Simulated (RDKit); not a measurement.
# extended Hückel run of C2HBF (SMILES [C]#CBF)

Aim: energy and one-electron properties of C2HBF. Input form: a Python script.

The results are computed with RDKit 2026.09.1.

## 1. Starting point

C2HBF has 5 atoms, charge 0, and is taken as a doublet. SMILES: `[C]#CBF`. The coordinates come from a GFN2-xTB relaxation.

Bond lengths: C1–C2 1.204 Å, C2–B3 1.516 Å, B3–F4 1.306 Å, B3–H5 1.173 Å. Angles: C1–C2–B3 174.9°, C2–B3–F4 119.8°, C2–B3–H5 120.8°, F4–B3–H5 119.4°.

## 2. The charge distribution at extended Hückel

mol.xyz

```xyz
5

C      1.058500    -1.069460     1.493050
C      0.496030    -0.402700     0.663670
B     -0.283370     0.325850    -0.413980
F     -1.174790    -0.318040    -1.118520
H     -0.096370     1.464350    -0.624220
```

job.py

```python
# eht eht with RDKit
import json
import numpy as np
from rdkit import Chem
from rdkit.Chem import AllChem
from rdkit.Chem import rdDetermineBonds
from rdkit.Chem import rdEHTTools

mol = Chem.MolFromXYZFile("mol.xyz")
symbols = [a.GetSymbol() for a in mol.GetAtoms()]
start = mol.GetConformer().GetPositions().copy()

ok, res = rdEHTTools.RunMol(mol, keepOverlapAndHamiltonianMatrices=True)
if not ok:
    raise RuntimeError("the extended Hueckel run failed")
eps = np.array(res.GetOrbitalEnergies())
nel = res.numElectrons
homo = (nel + 1) // 2 - 1
print(f"{res.numOrbitals} orbitals, {nel} valence electrons, sum of one-electron energies {res.totalEnergy:.4f} eV")
for i in range(max(0, homo - 8), min(len(eps), homo + 4)):
    print(f"{i + 1:4d} {eps[i]:10.4f} eV", "(HOMO)" if i == homo else "(LUMO)" if i == homo + 1 else "")
q = np.array(res.GetAtomicCharges())
print("Mulliken charges:", " ".join(f"{a}{i + 1}={c:+.3f}" for i, (a, c) in enumerate(zip(symbols, q))))
op = res.GetReducedOverlapPopulationMatrix()
pairs = [(k, i, op[i * (i + 1) // 2 + k]) for i in range(len(symbols)) for k in range(i) if abs(op[i * (i + 1) // 2 + k]) > 0.1]
print("reduced overlap populations above 0.1")
for k, i, p in pairs:
    print(f"  {symbols[k]}{k + 1}-{symbols[i]}{i + 1} {p:7.3f}")
json.dump(dict(symbols=symbols, start=start.tolist(), energy=res.totalEnergy * 23.060548, homo=eps[homo], lumo=eps[homo + 1] if homo + 1 < len(eps) else None, orbital_energies=eps.round(4).tolist(), charges_mulliken=q.tolist(), bond_orders=[[k + 1, i + 1, round(p, 4)] for k, i, p in pairs], nel=nel), open("results.json", "w"))
```

Launch:

```sh
$ python job.py
```

What it wrote:

```text
17 orbitals, 19 valence electrons, sum of one-electron energies -380.9506 eV
   2   -27.0549 eV
   3   -19.4068 eV
   4   -18.3463 eV
   5   -18.2651 eV
   6   -17.7419 eV
   7   -15.3429 eV
   8   -13.6205 eV
   9   -13.4842 eV
  10   -12.0462 eV (HOMO)
  11    -8.7029 eV (LUMO)
  12    -7.0298 eV
  13    -4.4339 eV
Mulliken charges: C1=-0.378 C2=-0.039 B3=+1.178 F4=-0.584 H5=-0.178
reduced overlap populations above 0.1
  C1-C2   1.849
  C2-B3   0.733
  B3-F4   0.576
  B3-H5   0.776
```

Wall time 0.2 s (1 thread of Arm Neoverse V1, shared host).

Atomic charges (e):

```csv
atom,Mulliken
C1,-0.378
C2,-0.039
B3,+1.178
F4,-0.584
H5,-0.178
```

## 3. What came out

Level: extended Hückel.

```
                             quantity         value
              sum of orbital energies  -13.99967 Eh
HOMO energy (as the program lists it)     -12.05 eV
LUMO energy (as the program lists it)      -8.70 eV
```
